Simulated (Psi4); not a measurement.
# GeH3S (SMILES [SH][GeH2]) at UB3LYP/def2-TZVP (sweep point 8)

What is the vertical ionisation energy of GeH3S at UB3LYP/def2-TZVP (sweep point 8)? The job is set up through a Python script.

The calculation is run with Psi4 1.11.

## (1) The structure to begin with

The species is GeH3S (5 atoms), meant as a doublet with charge 0. SMILES: `[SH][GeH2]`. Geometry: relaxed at PBE0-D4/def2-TZVP. This is one conformer, not always the lowest.

Bond lengths: S1–Ge2 2.220 Å, S1–H3 1.343 Å, Ge2–H4 1.550 Å, Ge2–H5 1.545 Å. Angles: S1–Ge2–H4 109.5°, S1–Ge2–H5 104.6°, Ge2–S1–H3 94.4°, H4–Ge2–H5 110.8°.

## (2) A single-point energy at UB3LYP/def2-TZVP (sweep point 8)

calc.py reads:

```python
import psi4

psi4.set_memory(1600000000)
psi4.set_num_threads(1)
psi4.core.set_output_file('geh3s.out', False)

m = psi4.geometry("""
0 2
S      1.138600    -0.803200     0.659500
Ge    -0.389500     0.679300     0.030100
H      0.246200    -1.778900     0.894600
H     -1.364100     0.019600    -0.978800
H      0.418600     1.809400    -0.646900
units angstrom
symmetry c1
""")

options = {'basis': 'def2-TZVP', 'reference': 'uks', 'puream': True, 'scf_type': 'pk', 'dft_radial_points': 99, 'dft_spherical_points': 590, 'maxiter': 150}
psi4.set_options(options)

result = psi4.energy("b3lyp", molecule=m)
print(f'b3lyp energy: {result:.10f} Eh')
```

Started as:

```
$ python calc.py
```

geh3s.out:

```text
[...]
  Running in c1 symmetry.
[...]
  Nuclear repulsion =  162.595028682439732
[...]
  Multiplicity = 2
[...]
  Nalpha       = 26
  Nbeta        = 25
[...]
    Number of basis functions: 103
[...]
   @UKS iter   1: -2475.14894428482467   -1.44407e+00   3.13875e-02 DIIS/ADIIS
[...]
   @UKS iter  11: -2477.05788702845257   -4.16662e-08   4.95686e-07 DIIS
[...]
   @S^2 Observed:                7.524773754E-01
[...]
    Orbital Energies [Eh]
    ---------------------
    Alpha Occupied:
       1A   -398.752991     2A    -88.865525     3A    -49.794833
       4A    -44.316660     5A    -44.315418     6A    -44.314642
       7A     -7.943287     8A     -6.229380     9A     -5.905293
      10A     -5.903255    11A     -5.899248    12A     -4.403089
      13A     -4.400356    14A     -4.398156    15A     -1.225614
      16A     -1.224312    17A     -1.222736    18A     -1.221795
      19A     -1.220359    20A     -0.741481    21A     -0.545398
      22A     -0.420236    23A     -0.356687    24A     -0.339249
      25A     -0.291337    26A     -0.212939
    Alpha Virtual:
[...]
  @UKS Final Energy: -2477.05788702845257
   => Energetics <=
    Nuclear Repulsion Energy =            162.5950286824397324
    One-Electron Energy =               -3770.6385567577094662
    Two-Electron Energy =                1216.1942215922754258
    DFT Exchange-Correlation Energy =     -85.2085805454581333
    Empirical Dispersion Energy =           0.0000000000000000
    VV10 Nonlocal Energy =                  0.0000000000000000
    Total Energy =                      -2477.0578870284525692
[...]
 Multipole Moments:
 ------------------------------------------------------------------------------------
     Multipole            Electronic (a.u.)      Nuclear  (a.u.)        Total (a.u.)
 ------------------------------------------------------------------------------------
 L = 1.  Multiply by 2.5417464519 to convert [e a0] to [Debye]
 Dipole X            :         -3.8261437            3.4401093           -0.3860343
 Dipole Y            :          4.8157654           -4.8669008           -0.0511354
 Dipole Z            :         -0.4158574            0.4043580           -0.0114993
 Magnitude           :                                                    0.3895761
[...]
```

Standard output:

```text
b3lyp energy: -2477.0578870285 Eh
```

Wall time 18 s (1 thread of Intel Xeon Platinum 8488C (Sapphire Rapids), shared host); peak memory 0.69 GiB.

## (3) The singlet cation, same level

geh3s.py reads:

```python
import psi4

psi4.set_memory('1600 MB')
psi4.set_num_threads(1)
psi4.core.set_output_file('geh3s.out', False)

molecule = psi4.geometry("""
1 1
S      1.138600    -0.803200     0.659500
Ge    -0.389500     0.679300     0.030100
H      0.246200    -1.778900     0.894600
H     -1.364100     0.019600    -0.978800
H      0.418600     1.809400    -0.646900
units angstrom
symmetry c1
""")

psi4.set_options({
    'basis': 'def2-TZVP',
    'puream': True,
    'scf_type': 'pk',
    'dft_radial_points': 99,
    'dft_spherical_points': 590,
})

E, wfn = psi4.energy("b3lyp", molecule=molecule, return_wfn=True)
print(f'total energy {E:.8f} hartree = {E * 27.211386:.5f} eV')
for k, v in sorted(psi4.core.scalar_variables().items()):
    print(f'{k:45s} {v:18.10f}')
```

Started as:

```
$ python geh3s.py
```

geh3s.out:

```text
[...]
  Running in c1 symmetry.
[...]
  Nuclear repulsion =  162.595028682439732
[...]
  Multiplicity = 1
[...]
  Nalpha       = 25
  Nbeta        = 25
[...]
    Number of basis functions: 103
[...]
   @RKS iter   1: -2474.87365843402949   -1.16879e+00   3.11111e-02 ADIIS/DIIS
[...]
   @RKS iter  11: -2476.75595452722564   -9.76161e-09   4.85688e-07 DIIS
[...]
    Orbital Energies [Eh]
    ---------------------
    Doubly Occupied:
       1A   -399.030121     2A    -89.122696     3A    -50.070612
       4A    -44.593660     5A    -44.590691     6A    -44.589758
       7A     -8.197410     8A     -6.503909     9A     -6.159104
      10A     -6.157157    11A     -6.153384    12A     -4.681152
      13A     -4.673038    14A     -4.670352    15A     -1.501214
      16A     -1.500366    17A     -1.497914    18A     -1.492103
      19A     -1.491473    20A     -0.976486    21A     -0.781903
      22A     -0.647804    23A     -0.586321    24A     -0.568446
      25A     -0.515836
[...]
  @RKS Final Energy: -2476.75595452722564
   => Energetics <=
    Nuclear Repulsion Energy =            162.5950286824397324
    One-Electron Energy =               -3757.3231896963043255
    Two-Electron Energy =                1202.9330043665720495
    DFT Exchange-Correlation Energy =     -84.9607978799326276
    Empirical Dispersion Energy =           0.0000000000000000
    VV10 Nonlocal Energy =                  0.0000000000000000
    Total Energy =                      -2476.7559545272256400
[...]
 Multipole Moments:
 ------------------------------------------------------------------------------------
     Multipole            Electronic (a.u.)      Nuclear  (a.u.)        Total (a.u.)
 ------------------------------------------------------------------------------------
 L = 1.  Multiply by 2.5417464519 to convert [e a0] to [Debye]
 Dipole X            :         -3.9401845            3.4401093           -0.5000751
 Dipole Y            :          4.7703494           -4.8669008           -0.0965514
 Dipole Z            :         -0.3744072            0.4043580            0.0299508
 Magnitude           :                                                    0.5101905
[...]
```

The script printed:

```text
total energy -2476.75595453 hartree = -67395.96231 eV
CURRENT ENERGY                                  -2476.7559545272
CURRENT REFERENCE ENERGY                        -2476.7559545272
DD SOLVATION ENERGY                                 0.0000000000
DFT FUNCTIONAL TOTAL ENERGY                     -2476.7559545272
DFT TOTAL ENERGY                                -2476.7559545272
DFT VV10 ENERGY                                     0.0000000000
DFT XC ENERGY                                     -84.9607978799
GRID ELECTRONS ALPHA                               25.0000000291
GRID ELECTRONS BETA                                25.0000000291
GRID ELECTRONS TOTAL                               50.0000000583
NUCLEAR REPULSION ENERGY                          162.5950286824
ONE-ELECTRON ENERGY                             -3757.3231896963
PCM POLARIZATION ENERGY                             0.0000000000
PE ENERGY                                           0.0000000000
SCF ITERATION ENERGY                            -2476.7559545272
SCF ITERATIONS                                     11.0000000000
SCF TOTAL ENERGY                                -2476.7559545272
TWO-ELECTRON ENERGY                              1202.9330043666
XC GRID RADIAL POINTS                              99.0000000000
XC GRID SPHERICAL POINTS                          590.0000000000
XC GRID TOTAL POINTS                           276361.0000000000
```

It took 13 s on 1 thread of Intel Xeon Platinum 8488C (Sapphire Rapids), shared host; peak memory 0.69 GiB.

## (4) What came out

At UB3LYP/def2-TZVP (sweep point 8):

| quantity | value |
| --- | --- |
| doublet GeH3S: total energy | -2477.05789 Eh |
| doublet GeH3S: dipole moment | 0.99 D |
| doublet GeH3S: HOMO energy (highest over α and β) | -5.79 eV |
| doublet GeH3S: LUMO energy (lowest over α and β) | -3.30 eV |
| doublet GeH3S: ⟨S²⟩ | 0.752 |
| singlet cation: total energy | -2476.75595 Eh |
| singlet cation: HOMO energy | -14.04 eV |
| singlet cation: LUMO energy | -10.60 eV |
| singlet cation: HOMO–LUMO gap | 3.44 eV |
| vertical ionisation energy (to the singlet cation) | 8.216 eV |

What this shows: Removing an electron at fixed nuclei costs 8.22 eV (189 kcal/mol). Only the singlet of the ionised species was computed; a triplet could lie lower.
